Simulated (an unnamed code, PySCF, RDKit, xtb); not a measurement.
**Isomers of GeICl3, a sample narrowed down**

Which of a sample of isomers of GeICl3 is the most stable in the gas at 298.15 K, and what are its properties? The sample is small against all isomers, and the most stable one of this formula need not be in it. One structure proposed beforehand is put among the starts (marked given), to see whether the search confirms or beats it.

The funnel: GFN2-xTB relaxations, single points with a density functional, relaxations at PBE0-D4/def2-SVP, harmonic vibrations (at GFN2-xTB), and a last energy at a higher level. All values are calculated.

## 1. Candidates

Isomers were drawn by moving bonds and hydrogen atoms under normal valences; this is a sample, not all of them. O–O, O–halogen and N–halogen bonds and N–N–N chains are not drawn. That gives 1 candidate.

```tsv
label	SMILES	spin
c829	[Cl][Ge]([Cl])([Cl])[I]	singlet
```

Candidates are built by distance geometry, with a force field where one applies, in up to four conformers (letters a to d).

## 2. Cheap relaxation of all starts

All 2 starts are relaxed the same way. One of them, c829a (given structure), in full:

Input file start.xyz:

```xyz
5
c829a
Cl    -1.412300    -0.660900     1.531000
Cl     1.944400    -0.620000     0.678100
Cl    -0.374600    -1.124700    -1.832500
Ge    -0.008500    -0.082400     0.007900
I     -0.099100     2.414300    -0.426000
```

Started as:

```bash
xtb start.xyz --gfn 2 --opt
```

What it wrote (excerpt; [...] marks lines left out):

```text
* xtb version 6.7.1
[...]
          :  # basis functions                  50          :
[...]
          :  # electrons                        32          :
[...]
          :  Hamiltonian                  GFN2-xTB          :
[...]
          :  net charge                          0          :
          :  unpaired electrons                  0          :
[...]
   *** convergence criteria satisfied after 14 iterations ***
[...]
   *** GEOMETRY OPTIMIZATION CONVERGED AFTER 9 ITERATIONS ***
[...]
   *** convergence criteria satisfied after 3 iterations ***
[...]
         ::                     SUMMARY                     ::
         :::::::::::::::::::::::::::::::::::::::::::::::::::::
         :: total energy             -19.599236930492 Eh    ::
         :: gradient norm              0.000064744466 Eh/a0 ::
         :: HOMO-LUMO gap              4.096223023323 eV    ::
         ::.................................................::
         :: SCC energy               -19.611847475133 Eh    ::
         :: -> isotropic ES           -0.008515860008 Eh    ::
         :: -> anisotropic ES         -0.003919350649 Eh    ::
         :: -> anisotropic XC         -0.013500291601 Eh    ::
         :: -> dispersion             -0.007664428575 Eh    ::
         :: repulsion energy           0.012610544640 Eh    ::
         :: add. restraining           0.000000000000 Eh    ::
         :: total charge               0.000000000000 e     ::
         :::::::::::::::::::::::::::::::::::::::::::::::::::::
[...]
        16        2.0000           -0.4526808             -12.3181 (HOMO)
        17                         -0.3021474              -8.2218 (LUMO)
[...]
     #   Z          covCN         q      C6AA      α(0)
     1  17          0.823    -0.106   102.362    15.477
     2  17          0.823    -0.106   102.361    15.477
     3  17          0.823    -0.106   102.356    15.477
     4  32          3.325     0.347   178.136    24.642
     5  53          0.895    -0.030   373.976    33.384
[...]
     #   Z sym  total        # sym  WBO       # sym  WBO       # sym  WBO
 ---------------------------------------------------------------------------
     1  17      1.392 --     4      1.093     5      0.101
     2  17      1.392 --     4      1.093     5      0.101
     3  17      1.392 --     4      1.093     5      0.101
     4  32      4.238 --     3      1.093     2      1.093     1      1.093
                             5      0.958
     5  53      1.261 --     4      0.958     3      0.101     2      0.101
                             1      0.101
 ---------------------------------------------------------------------------
[...]
molecular dipole:
                 x           y           z       tot (Debye)
 q only:       -0.013       0.274      -0.046
   full:        0.084      -1.722       0.280       4.439
molecular quadrupole (traceless):
[...]
          | TOTAL ENERGY              -19.599236930492 Eh   |
          | GRADIENT NORM               0.000064744466 Eh/α |
          | HOMO-LUMO GAP               4.096223023323 eV   |
           -------------------------------------------------
[...]
```

## 3. What the search left

2 of the 2 relaxations converged; 1 ended on a minimum already found. 1 distinct structure remains:

```tsv
label	start	SMILES after	spin	energy (kcal/mol)
c829a	given	[Cl][Ge]([Cl])([Cl])[I]	singlet	0.0
```

## 4. Screening with a density functional

A choice of the minima (the low ones first, few conformers of a pattern, up to a cap) and the lowest that fell apart get a single point at r2SCAN-D4/def2-SVP on the tight-binding geometry, and one at HF/STO-3G for comparison. The lowest singlets are also tried as triplets at the same geometry (label ending in t). The first, c829a:

Input file input.yaml:

```yaml
crystal:
  periodic: [false, false, false]
  atoms:
    - {symbol: Cl, position_ang: [-1.414985, -0.638511, 1.479614]}
    - {symbol: Cl, position_ang: [1.962120, -0.604426, 0.680862]}
    - {symbol: Cl, position_ang: [-0.403817, -1.127488, -1.804552]}
    - {symbol: Ge, position_ang: [0.013986, -0.098331, 0.004982]}
    - {symbol: I, position_ang: [-0.107404, 2.395056, -0.402406]}
basis:
  gaussian: {orbitals: def2-SVP}
hamiltonian: {xc: r2scan, dispersion: d4}
scf: {lower_state_search: off}
output: {orbitals: {seedname: orbitals}}
```

Started as:

```bash
dft run input.yaml --threads 2 --pin off --max-ram 5220MiB --events-out events.jsonl --progress --plain --runs-dir runs
```

What it wrote (excerpt; [...] marks lines left out):

```text
Warning: RAYON_NUM_THREADS=2 ignored (pool sized by the plan → 2); use --threads N
Functional definition: r2SCAN
  name "r2SCAN"
[...]
1252 factors; their error is unknown
[...]
mean field -102173.56805826 eV, -3754.8093704094 hartree, gradient 3.2e-6 eV, S^2 0.000000; 0 other end points of the search recorded, 0 dependent functions left out
reference -102173.56806523 eV, -3754.8093706652 hartree; 54, 54 occupied and 58, 58 virtual orbitals, 1252 factors
Total energy: -102173.63029612 eV, -3754.8116576084 hartree
Checks for a lower state left out: stability, starts, cluster_reference, orbital_swaps, neighbouring_geometries, increment
```

It took 2.3 s on 2 threads of Arm Neoverse V2, shared host.

Relative energies in kcal/mol, each column from its lowest structure that stays in one piece:

```tsv
label	SMILES	spin	GFN2-xTB	HF/STO-3G	r2SCAN-D4/def2-SVP
c829a	[Cl][Ge]([Cl])([Cl])[I]	singlet	0.0	0.0	0.0
c829at	[Cl][Ge]([Cl])([Cl])[I]	triplet	–	–	91.6
```

## 5. Relaxing the best candidates

2 candidates are relaxed at PBE0-D4/def2-SVP (chosen among the lowest in one piece, with other spins of them). The first, c829a:

Changes to input.yaml since step 4:

```diff
@@ -10,4 +10,4 @@
   gaussian: {orbitals: def2-SVP}
-hamiltonian: {xc: r2scan, dispersion: d4}
-scf: {lower_state_search: off}
-output: {orbitals: {seedname: orbitals}}
+hamiltonian: {xc: {name: PBE0}, dispersion: d4}
+scf: {lower_state_search: "off"}
+relax: {f_tol: 0.006}
```

Started as:

```bash
dft run input.yaml --threads 2 --pin off --max-ram 5220MiB --events-out events.jsonl --progress --plain --runs-dir runs
```

What it wrote (excerpt; [...] marks lines left out):

```text
Warning: RAYON_NUM_THREADS=2 ignored (pool sized by the plan → 2); use --threads N
[...]
Functional definition: PBE0
  name "PBE0"
[...]
1216 factors; integrals over basis functions are off by at most 3.0e-4 eV
[...]
mean field -102153.73510153 eV, -3754.0805226927 hartree, gradient 2.1e-6 eV, S^2 0.000000; 0 other end points of the search recorded, 0 dependent functions left out
[...]
reference -102153.73512325 eV, -3754.0805234907 hartree; 54, 54 occupied and 58, 58 virtual orbitals, 1216 factors
relax step   1: F+E_penalty+E_count = -102153.98472631 eV  Δ(F+E_penalty+E_count) = +0.000e0 eV  max|allowed force component| = 8.047e-1 eV/Å  Δτ_max = 0.0000 Å  (14 SCF iters, accepted)
[...]
relax step   4: F+E_penalty+E_count = -102154.00356139 eV  Δ(F+E_penalty+E_count) = -1.699e-3 eV  max|allowed force component| = 9.026e-3 eV/Å  Δτ_max = 0.0148 Å  (20 SCF iters, accepted)
[...]
relax step   5: F+E_penalty+E_count = -102154.00357093 eV  Δ(F+E_penalty+E_count) = -9.540e-6 eV  max|allowed force component| = 7.780e-4 eV/Å  Δτ_max = 0.0008 Å  (12 SCF iters, accepted)
Total energy: -102154.00359256 eV, -3754.0903895559 hartree
Atom 0 at    -1.410505    -0.647900     1.477157 Å, force    -0.000614    -0.000179     0.000625 eV/Å
Atom 1 at     1.957225    -0.614250     0.680582 Å, force     0.000778    -0.000043     0.000218 eV/Å
Atom 2 at    -0.401945    -1.135059    -1.797408 Å, force    -0.000148    -0.000278    -0.000761 eV/Å
Atom 3 at     0.012303    -0.061111    -0.000759 Å, force    -0.000108     0.000735    -0.000070 eV/Å
Atom 4 at    -0.107177     2.384620    -0.401071 Å, force     0.000092    -0.000236    -0.000012 eV/Å
Dipole moment:    -0.009373     0.193174    -0.031675 e Å
Checks for a lower state left out: stability, starts, cluster_reference, orbital_swaps, neighbouring_geometries, increment
```

Run time: 13 s. Hardware: 2 threads of Arm Neoverse V2, shared host.


After the run. Bond lengths: Cl1–Ge4 2.134 Å, Cl2–Ge4 2.134 Å, Cl3–Ge4 2.134 Å, Ge4–I5 2.481 Å. Angles: Cl1–Ge4–Cl2 108.4°, Cl1–Ge4–Cl3 108.4°, Cl1–Ge4–I5 110.5°, Cl2–Ge4–Cl3 108.4°, Cl2–Ge4–I5 110.5°, Cl3–Ge4–I5 110.5°.

## 6. The relaxed candidates

```tsv
label	spin	r2SCAN-D4/def2-SVP (kcal/mol)	PBE0-D4/def2-SVP, relaxed (kcal/mol)	time	note
c829a	singlet	0.0	0.0	13 s	
c829at	triplet	91.6	59.8	5 min	rearranged to [Cl][Ge]([Cl])[Cl].[I] ‡
```

‡ marks the bonded skeleton alone, with all bonds drawn single: no Lewis structure was assigned that passes a check against the bond lengths.

c829a: Bond lengths: Cl1–Ge4 2.134 Å, Cl2–Ge4 2.134 Å, Cl3–Ge4 2.134 Å, Ge4–I5 2.481 Å. Angles: Cl1–Ge4–Cl2 108.4°, Cl1–Ge4–Cl3 108.4°, Cl1–Ge4–I5 110.5°, Cl2–Ge4–Cl3 108.4°, Cl2–Ge4–I5 110.5°, Cl3–Ge4–I5 110.5°.

c829at: Bond lengths: Cl1–Ge4 2.173 Å, Cl2–Ge4 2.249 Å, Cl3–Ge4 2.175 Å. Angles: Cl1–Ge4–Cl2 104.0°, Cl1–Ge4–Cl3 108.5°, Cl2–Ge4–Cl3 103.9°. A long bond or contact: Ge4–I5 3.115 Å.

## 7. Are they minima? Harmonic frequencies

The lowest few in one piece go on as finalists. In this search the thermal terms come from GFN2-xTB at its own nearest minimum. The first, c829a:

Input file start.xyz:

```xyz
5
c829a
Cl    -1.410505    -0.647900     1.477157
Cl     1.957225    -0.614250     0.680582
Cl    -0.401945    -1.135059    -1.797408
Ge     0.012303    -0.061111    -0.000759
I     -0.107177     2.384620    -0.401071
```

Started as:

```bash
xtb start.xyz --gfn 2 --ohess tight
```

What it wrote (excerpt; [...] marks lines left out):

```text
* xtb version 6.7.1
[...]
          :  # basis functions                  50          :
[...]
          :  # electrons                        32          :
[...]
          :  Hamiltonian                  GFN2-xTB          :
[...]
          :  net charge                          0          :
          :  unpaired electrons                  0          :
[...]
   *** convergence criteria satisfied after 13 iterations ***
[...]
   *** GEOMETRY OPTIMIZATION CONVERGED AFTER 8 ITERATIONS ***
[...]
   *** convergence criteria satisfied after 3 iterations ***
[...]
         ::                     SUMMARY                     ::
         :::::::::::::::::::::::::::::::::::::::::::::::::::::
         :: total energy             -19.599236767558 Eh    ::
         :: gradient norm              0.000253698951 Eh/a0 ::
         :: HOMO-LUMO gap              4.093129810187 eV    ::
         ::.................................................::
         :: SCC energy               -19.611826173068 Eh    ::
         :: -> isotropic ES           -0.008522615840 Eh    ::
         :: -> anisotropic ES         -0.003905402965 Eh    ::
         :: -> anisotropic XC         -0.013458996743 Eh    ::
         :: -> dispersion             -0.007663981152 Eh    ::
         :: repulsion energy           0.012589405510 Eh    ::
         :: add. restraining           0.000000000000 Eh    ::
         :: total charge               0.000000000000 e     ::
         :::::::::::::::::::::::::::::::::::::::::::::::::::::
[...]
        16        2.0000           -0.4526480             -12.3172 (HOMO)
        17                         -0.3022281              -8.2240 (LUMO)
[...]
     #   Z          covCN         q      C6AA      α(0)
     1  17          0.823    -0.106   102.357    15.477
     2  17          0.823    -0.106   102.358    15.477
     3  17          0.823    -0.106   102.358    15.477
     4  32          3.325     0.347   178.142    24.643
     5  53          0.895    -0.030   373.990    33.384
[...]
          | TOTAL ENERGY              -19.599236767551 Eh   |
          | TOTAL ENTHALPY            -19.586093483657 Eh   |
          | TOTAL FREE ENERGY         -19.630402805329 Eh   |
          | GRADIENT NORM               0.000253491873 Eh/α |
[...]
```

## 8. Zero-point energy and free-energy terms

As xtb prints them, at 298.15 K, with its own treatment of low modes:

```tsv
label	SMILES	spin	lowest mode (cm⁻¹)	zero-point (kcal/mol)	G − E (kcal/mol)
c829a	[Cl][Ge]([Cl])([Cl])[I]	singlet	94	2.7	-19.6
c829at	[Cl][Ge]([Cl])[Cl].[I] ‡	triplet	30	1.9	-22.0
```

‡ marks the bonded skeleton alone, with all bonds drawn single: no Lewis structure was assigned that passes a check against the bond lengths.

## 9. Last filter: a higher level

Single points at CCSD(T)/def2-SVP + MP2/def2-TZVPP - MP2/def2-SVP on the refined geometries decide the order.

c829a, CCSD(T)/def2-SVP:

Input file input.yaml:

```yaml
crystal:
  periodic: [false, false, false]
  atoms:
    - {symbol: Cl, position_ang: [-1.410505, -0.647900, 1.477157]}
    - {symbol: Cl, position_ang: [1.957225, -0.614250, 0.680582]}
    - {symbol: Cl, position_ang: [-0.401945, -1.135059, -1.797408]}
    - {symbol: Ge, position_ang: [0.012303, -0.061111, -0.000759]}
    - {symbol: I, position_ang: [-0.107177, 2.384620, -0.401071]}
basis:
  gaussian:
    orbitals: def2-SVP
correlation:
  method: ccsd_t
  frozen_orbitals: {Ge: 9, I: 4, Cl: 5}
```

Started as:

```bash
dft run input.yaml --threads 2 --pin off --max-ram 5220MiB --events-out events.jsonl --progress --plain --runs-dir runs
```

What it wrote (excerpt; [...] marks lines left out):

```text
Warning: RAYON_NUM_THREADS=2 ignored (pool sized by the plan → 2); use --threads N
Functional definition: HF
  name "HF"
[...]
1124 factors; integrals over basis functions are off by at most 4.4e-4 eV
[...]
mean field -102042.51697355 eV, -3749.9933318758 hartree, gradient 8.0e-6 eV, S^2 0.000000; 0 other end points of the search recorded, 0 dependent functions left out
28 core orbitals not correlated: weight in the atoms' cores, before any rotation towards them, 1.000 or more for the frozen orbitals, at most 0.000 for the correlated occupied ones
reference -102042.51697355 eV, -3749.9933318758 hartree; 26, 26 occupied and 58, 58 virtual orbitals, 1124 factors
second order -19.90313921 eV of doubles, -0.00000000 eV of singles
cycle   1  -20.24773922 eV  change   -3.4e-1 eV  update   9.4e-2
[...]
cycle   8  -20.73628662 eV  change   -3.8e-5 eV  update   2.2e-5
perturbative correction -0.53755737 eV, -0.0197548691 hartree
Total energy: -102063.79081755 eV, -3750.7751312227 hartree
```

Run time: 13 s. Hardware: 2 threads of Arm Neoverse V2, shared host.

## 10. c829a at MP2/def2-TZVPP

Changes to input.yaml since step 9:

```diff
@@ -1 +1,4 @@
+basis:
+  gaussian:
+    orbitals: def2-TZVPP
 crystal:
@@ -8,7 +11,5 @@
     - {symbol: I, position_ang: [-0.107177, 2.384620, -0.401071]}
-basis:
-  gaussian:
-    orbitals: def2-SVP
 correlation:
-  method: ccsd_t
+  method: mp2
   frozen_orbitals: {Ge: 9, I: 4, Cl: 5}
+total_charge: 0
```

Started as:

```bash
dft run input.yaml --threads 2 --pin off --max-ram 5220MiB --events-out events.jsonl --progress --plain --runs-dir runs
```

What it wrote:

```text
Warning: RAYON_NUM_THREADS=2 ignored (pool sized by the plan → 2); use --threads N
[... 2 set-up lines as earlier in the session ...]
  exchange = exact_x
  correlation = 0
1558 factors; integrals over basis functions are off by at most 7.8e-4 eV
mean field evaluation 1: about -102060.7338 eV, gradient 2.7e1 eV
mean field evaluation 2: about -102060.9023 eV, gradient 2.8e1 eV
mean field evaluation 4: about -102062.9891 eV, gradient 2.6e0 eV
mean field evaluation 8: about -102063.0285 eV, gradient 6.0e-2 eV
mean field -102063.02852378 eV, -3750.7471174436 hartree, gradient 2.5e-6 eV, S^2 0.000000; 0 other end points of the search recorded, 0 dependent functions left out
28 core orbitals not correlated: weight in the atoms' cores, before any rotation towards them, 1.000 or more for the frozen orbitals, at most 0.000 for the correlated occupied ones
reference -102063.02852378 eV, -3750.7471174436 hartree; 26, 26 occupied and 170, 170 virtual orbitals, 1558 factors
second order -35.35073781 eV of doubles, -0.00000000 eV of singles
Total energy: -102098.37926159 eV, -3752.0462330964 hartree
```

Run time: 8.4 s. Hardware: 2 threads of Arm Neoverse V2, shared host; peak memory 0.65 GiB.

## 11. c829at at CCSD(T)/def2-SVP

Input file input.yaml:

```yaml
crystal:
  periodic: [false, false, false]
  atoms:
    - {symbol: Cl, position_ang: [-1.399917, -1.063145, 1.579088]}
    - {symbol: Cl, position_ang: [1.716453, 0.039677, 0.474157]}
    - {symbol: Cl, position_ang: [-0.368178, -1.659197, -1.741242]}
    - {symbol: Ge, position_ang: [-0.432459, -0.175697, -0.152295]}
    - {symbol: I, position_ang: [0.534002, 2.784662, -0.201208]}
basis:
  gaussian: {orbitals: def2-SVP}
magnetization: {spin_polarized: true, initial_magnetization: 2}
correlation: {method: ccsd_t, frozen_orbitals: {Ge: 9, I: 4, Cl: 5}}
scf: {omitted_lower_state_checks: [cluster_reference]}
```

Started as:

```bash
dft run input.yaml --threads 2 --pin off --max-ram 5220MiB --events-out events.jsonl --progress --plain --runs-dir runs
```

What it wrote (excerpt; [...] marks lines left out):

```text
Warning: RAYON_NUM_THREADS=2 ignored (pool sized by the plan → 2); use --threads N
[... 2 set-up lines as earlier in the session ...]
[...]
1126 factors; integrals over basis functions are off by at most 4.8e-4 eV
[...]
mean field -102040.11758520 eV, -3749.9051559802 hartree, gradient 5.2e-6 eV, S^2 2.018198; 7 other end points of the search recorded, 0 dependent functions left out
28 core orbitals not correlated: weight in the atoms' cores, before any rotation towards them, 1.000 or more for the frozen orbitals, at most 0.000 for the correlated occupied ones
reference -102040.11758520 eV, -3749.9051559802 hartree; 27, 25 occupied and 57, 59 virtual orbitals, 1126 factors
second order -19.25629084 eV of doubles, -0.00000000 eV of singles
cycle   1  -19.75069779 eV  change   -4.9e-1 eV  update   1.0e-1
[...]
cycle  13  -20.29681505 eV  change   -2.6e-5 eV  update   4.1e-5
perturbative correction -0.53310780 eV, -0.0195913502 hartree
Total energy: -102060.94750805 eV, -3750.6706415259 hartree
Checks for a lower state left out: cluster_reference
```

It took 64 s on 2 threads of Arm Neoverse V2, shared host; peak memory 1.1 GiB.

## 12. Free energies and the winner

Energies in kcal/mol from c829a; G adds the thermal terms to the CCSD(T)/def2-SVP + MP2/def2-TZVPP - MP2/def2-SVP energy.

```tsv
label	SMILES	spin	PBE0-D4/def2-SVP	HF/def2-SVP	MP2/def2-SVP	CCSD(T)/def2-SVP + MP2/def2-TZVPP - MP2/def2-SVP	G	share at equilibrium	T1
c829a	[Cl][Ge]([Cl])([Cl])[I]	singlet	0.0	0.0	0.0	0.0	0.0	100.0 %	0.008
c829at	[Cl][Ge]([Cl])[Cl].[I] ‡	triplet	59.8	55.3	70.2	69.5	67.1	< 0.1 %	0.014
```

‡ marks the bonded skeleton alone, with all bonds drawn single: no Lewis structure was assigned that passes a check against the bond lengths.

Lowest found: c829a, `[Cl][Ge]([Cl])([Cl])[I]`, a singlet. Bond lengths: Cl1–Ge4 2.134 Å, Cl2–Ge4 2.134 Å, Cl3–Ge4 2.134 Å, Ge4–I5 2.481 Å. Angles: Cl1–Ge4–Cl2 108.4°, Cl1–Ge4–Cl3 108.4°, Cl1–Ge4–I5 110.5°, Cl2–Ge4–Cl3 108.4°, Cl2–Ge4–I5 110.5°, Cl3–Ge4–I5 110.5°.

```xyz
5

Cl   -1.4105   -0.6479    1.4772
Cl    1.9572   -0.6142    0.6806
Cl   -0.4019   -1.1351   -1.7974
Ge    0.0123   -0.0611   -0.0008
I    -0.1072    2.3846   -0.4011
```

## 13. Density, orbitals and dipole (PBE0/def2-TZVPD)

Input file input.yaml:

```yaml
crystal:
  periodic: [false, false, false]
  atoms:
    - {symbol: Cl, position_ang: [-1.410505, -0.647900, 1.477157]}
    - {symbol: Cl, position_ang: [1.957225, -0.614250, 0.680582]}
    - {symbol: Cl, position_ang: [-0.401945, -1.135059, -1.797408]}
    - {symbol: Ge, position_ang: [0.012303, -0.061111, -0.000759]}
    - {symbol: I, position_ang: [-0.107177, 2.384620, -0.401071]}
basis:
  gaussian: {orbitals: def2-TZVPD}
hamiltonian: {xc: pbe0}
output: {forces: true, orbitals: {seedname: orbitals}}
```

Started as:

```bash
dft run input.yaml --threads 2 --pin off --max-ram 5220MiB --events-out events.jsonl --progress --plain --runs-dir runs
```

What it wrote (excerpt; [...] marks lines left out):

```text
Warning: RAYON_NUM_THREADS=2 ignored (pool sized by the plan → 2); use --threads N
[... 2 set-up lines as earlier in the session ...]
[...]
1809 factors; their error is unknown
[...]
mean field -102174.23610174 eV, -3754.8339205541 hartree, gradient 5.5e-5 eV, S^2 0.000000; 0 other end points of the search recorded, 0 dependent functions left out
[...]
reference -102174.23615761 eV, -3754.8339226076 hartree; 54, 54 occupied and 197, 197 virtual orbitals, 1809 factors
Total energy: -102174.23615761 eV, -3754.8339226076 hartree
Atom 0 at    -1.410505    -0.647900     1.477157 Å, force     0.094360     0.025875    -0.095272 eV/Å
Atom 1 at     1.957225    -0.614250     0.680582 Å, force    -0.127500     0.023854    -0.042844 eV/Å
Atom 2 at    -0.401945    -1.135059    -1.797408 Å, force     0.027927     0.058143     0.120417 eV/Å
Atom 3 at     0.012303    -0.061111    -0.000759 Å, force     0.003477    -0.075111     0.012439 eV/Å
Atom 4 at    -0.107177     2.384620    -0.401071 Å, force     0.001735    -0.032761     0.005260 eV/Å
Dipole moment:    -0.010545     0.217077    -0.035582 e Å
```

It took 18 s on 2 threads of Arm Neoverse V2, shared host; peak memory 1.2 GiB.

(Continued in part 2 of 2.)
